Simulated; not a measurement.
# C4H10O3 (diethylene glycol): r2SCAN/6-31G(d) (spherical functions)

Aim: the vertical ionisation energy of C4H10O3 (diethylene glycol) at r2SCAN/6-31G* (spherical functions), from 2 runs. 

The results are computed with an electronic-structure code.

29 further runs of the same task are left out: 29 set aside as unsound or not needed. Runs told in other sessions of the task aren't counted.

### Step 1. The molecule

C4H10O3: 17 atoms, total charge 0, spin state singlet. SMILES: `OCCOCCO`. The shape is that of a PBE0-D4/def2-TZVP optimisation. This is a higher conformer, about 13 kJ/mol above the lowest found by a separate search.

Bond lengths: O1–C2 1.407 Å, C2–C3 1.513 Å, C3–O4 1.413 Å, O4–C5 1.406 Å, C5–C6 1.515 Å, C6–O7 1.409 Å, O1–H8 0.964 Å, C2–H9 1.100 Å, C2–H10 1.093 Å, C3–H11 1.099 Å, C3–H12 1.093 Å, C5–H13 1.101 Å, C5–H14 1.099 Å, C6–H15 1.092 Å, C6–H16 1.098 Å, O7–H17 0.960 Å. Some angles: O1–C2–C3 111.0°, C2–C3–O4 111.4°, C3–O4–C5 114.4°, O4–C5–C6 108.0°, C5–C6–O7 111.6°, O1–C2–H9 110.9°, O1–C2–H10 107.7°, C3–C2–H9 110.4°, C3–C2–H10 109.4°, C2–O1–H8 106.4°.

### Step 2. The energy at r2SCAN/6-31G(d) (spherical functions)

The input, molecule.yaml:

```yaml
crystal:
  periodic: [false, false, false]
  atoms:
    - {symbol: O, position_ang: [-0.476230, -1.058510, -2.460200]}
    - {symbol: C, position_ang: [-0.035540, -1.760630, -1.323850]}
    - {symbol: C, position_ang: [-0.857350, -1.394850, -0.106970]}
    - {symbol: O, position_ang: [-0.853100, 0.000290, 0.117670]}
    - {symbol: C, position_ang: [0.308980, 0.484500, 0.744010]}
    - {symbol: C, position_ang: [0.107540, 1.958110, 1.030620]}
    - {symbol: O, position_ang: [1.226610, 2.518830, 1.676800]}
    - {symbol: H, position_ang: [-0.682240, -0.164670, -2.164900]}
    - {symbol: H, position_ang: [1.032160, -1.573570, -1.136380]}
    - {symbol: H, position_ang: [-0.145970, -2.829020, -1.528730]}
    - {symbol: H, position_ang: [-0.496620, -1.932040, 0.781170]}
    - {symbol: H, position_ang: [-1.902430, -1.664410, -0.278290]}
    - {symbol: H, position_ang: [1.196700, 0.350640, 0.106410]}
    - {symbol: H, position_ang: [0.494780, -0.053210, 1.684230]}
    - {symbol: H, position_ang: [-0.740520, 2.084200, 1.706230]}
    - {symbol: H, position_ang: [-0.134290, 2.483350, 0.097500]}
    - {symbol: H, position_ang: [1.957520, 2.550970, 1.054670]}
basis:
  gaussian:
    orbitals: 6-31G_st_-spherical.json
hamiltonian:
  xc: {name: r2SCAN}
accuracy: high
output: {orbitals: {seedname: orbitals}}
```

The basis set 6-31G* is read from a file made from the Basis Set Exchange's data (not shown).

Command:

```bash
$ dft run molecule.yaml --threads 1 --pin off --max-ram 3480MiB --events-out events.jsonl --progress --plain --runs-dir runs
```

The log of the run:

```text
Warning: RAYON_NUM_THREADS=1 ignored (pool sized by the plan → 1); use --threads N
Functional definition: r2SCAN
  name "r2SCAN"
  parameter k0 = 0.174
  parameter k1 = 0.065
  parameter a1 = 4.9479
  exchange = r2scan_x(k0 = k0, k1 = k1, a1 = a1)
  correlation = r2scan_c
2973 factors; integrals over basis functions are off by at most 1.8e-8 eV
mean field evaluation 1: about -10435.7777 eV, gradient 6.7e1 eV
mean field evaluation 2: about -10428.6544 eV, gradient 9.1e1 eV
mean field evaluation 4: about -10444.8693 eV, gradient 3.6e0 eV
mean field evaluation 8: about -10444.8881 eV, gradient 4.0e-1 eV
mean field evaluation 16: about -10444.8883 eV, gradient 1.8e-5 eV
mean field -10444.88834962 eV, -383.8425670489 hartree, gradient 4.7e-8 eV, S^2 0.000000; 0 other end points of the search recorded, 0 dependent functions left out
reference -10444.88835024 eV, -383.8425670717 hartree; 29, 29 occupied and 89, 89 virtual orbitals, 2973 factors
Total energy: -10444.88835024 eV, -383.8425670717 hartree
```

Run time: 28 s. Hardware: 1 thread of Arm Neoverse V1, shared host; peak memory 0.49 GiB.

### Step 3. The doublet cation at the same level

The input, in.yaml:

```yaml
crystal:
  periodic: [false, false, false]
  atoms:
    - symbol: O
      position_ang: [-0.476230, -1.058510, -2.460200]
    - symbol: C
      position_ang: [-0.035540, -1.760630, -1.323850]
    - symbol: C
      position_ang: [-0.857350, -1.394850, -0.106970]
    - symbol: O
      position_ang: [-0.853100, 0.000290, 0.117670]
    - symbol: C
      position_ang: [0.308980, 0.484500, 0.744010]
    - symbol: C
      position_ang: [0.107540, 1.958110, 1.030620]
    - symbol: O
      position_ang: [1.226610, 2.518830, 1.676800]
    - symbol: H
      position_ang: [-0.682240, -0.164670, -2.164900]
    - symbol: H
      position_ang: [1.032160, -1.573570, -1.136380]
    - symbol: H
      position_ang: [-0.145970, -2.829020, -1.528730]
    - symbol: H
      position_ang: [-0.496620, -1.932040, 0.781170]
    - symbol: H
      position_ang: [-1.902430, -1.664410, -0.278290]
    - symbol: H
      position_ang: [1.196700, 0.350640, 0.106410]
    - symbol: H
      position_ang: [0.494780, -0.053210, 1.684230]
    - symbol: H
      position_ang: [-0.740520, 2.084200, 1.706230]
    - symbol: H
      position_ang: [-0.134290, 2.483350, 0.097500]
    - symbol: H
      position_ang: [1.957520, 2.550970, 1.054670]
basis:
  gaussian:
    orbitals: 6-31G_st_-spherical.json
accuracy: high
magnetization:
  spin_polarized: true
  initial_magnetization: 1
output: {orbitals: {seedname: orbitals}}
hamiltonian:
  xc: r2scan
total_charge: 1
```

The basis set 6-31G* is read from a file made from the Basis Set Exchange's data (not shown).

Command:

```bash
$ dft run in.yaml --threads 1 --pin off --max-ram 3480MiB --events-out events.jsonl --progress --plain --runs-dir runs
```

The log of the run:

```text
Warning: RAYON_NUM_THREADS=1 ignored (pool sized by the plan → 1); use --threads N
Functional definition: r2SCAN
  name "r2SCAN"
  parameter k0 = 0.174
  parameter k1 = 0.065
  parameter a1 = 4.9479
  exchange = r2scan_x(k0 = k0, k1 = k1, a1 = a1)
  correlation = r2scan_c
2975 factors; integrals over basis functions are off by at most 1.8e-8 eV
mean field evaluation 1: about -10423.1273 eV, gradient 5.5e1 eV
mean field evaluation 2: about -10406.6380 eV, gradient 8.1e1 eV
mean field evaluation 4: about -10434.5227 eV, gradient 1.8e1 eV
mean field evaluation 8: about -10434.5227 eV, gradient 1.8e1 eV
mean field evaluation 16: about -10436.0266 eV, gradient 9.6e-5 eV
mean field evaluation 32: about -10435.4236 eV, gradient 1.0e0 eV
mean field -10436.02659439 eV, -383.5169035511 hartree, gradient 2.3e-8 eV, S^2 0.752274; 3 other end points of the search recorded, 0 dependent functions left out
reference -10436.02659570 eV, -383.5169035992 hartree; 29, 28 occupied and 89, 90 virtual orbitals, 2975 factors
Total energy: -10436.02659570 eV, -383.5169035992 hartree
```

It took 1.9 min on 1 thread of Arm Neoverse V1, shared host; peak memory 0.74 GiB.

### Step 4. Summary of results

At r2SCAN/6-31G* (spherical functions):

| quantity | value |
| --- | --- |
| singlet C4H10O3: total energy | -383.84257 Eh |
| singlet C4H10O3: HOMO energy | -5.96 eV |
| singlet C4H10O3: LUMO energy | 1.55 eV |
| singlet C4H10O3: HOMO–LUMO gap | 7.51 eV |
| doublet cation: total energy | -383.51690 Eh |
| doublet cation: HOMO energy (highest over α and β) | -11.75 eV |
| doublet cation: LUMO energy (lowest over α and β) | -11.64 eV |
| doublet cation: ⟨S²⟩ | 0.752 |
| vertical ionisation energy (to the doublet cation) | 8.862 eV |

**Reading.** The vertical ionisation energy comes to 8.86 eV (204 kcal/mol). −ε(HOMO) before ionisation, 5.96 eV, is 2.90 eV below this ionisation energy.
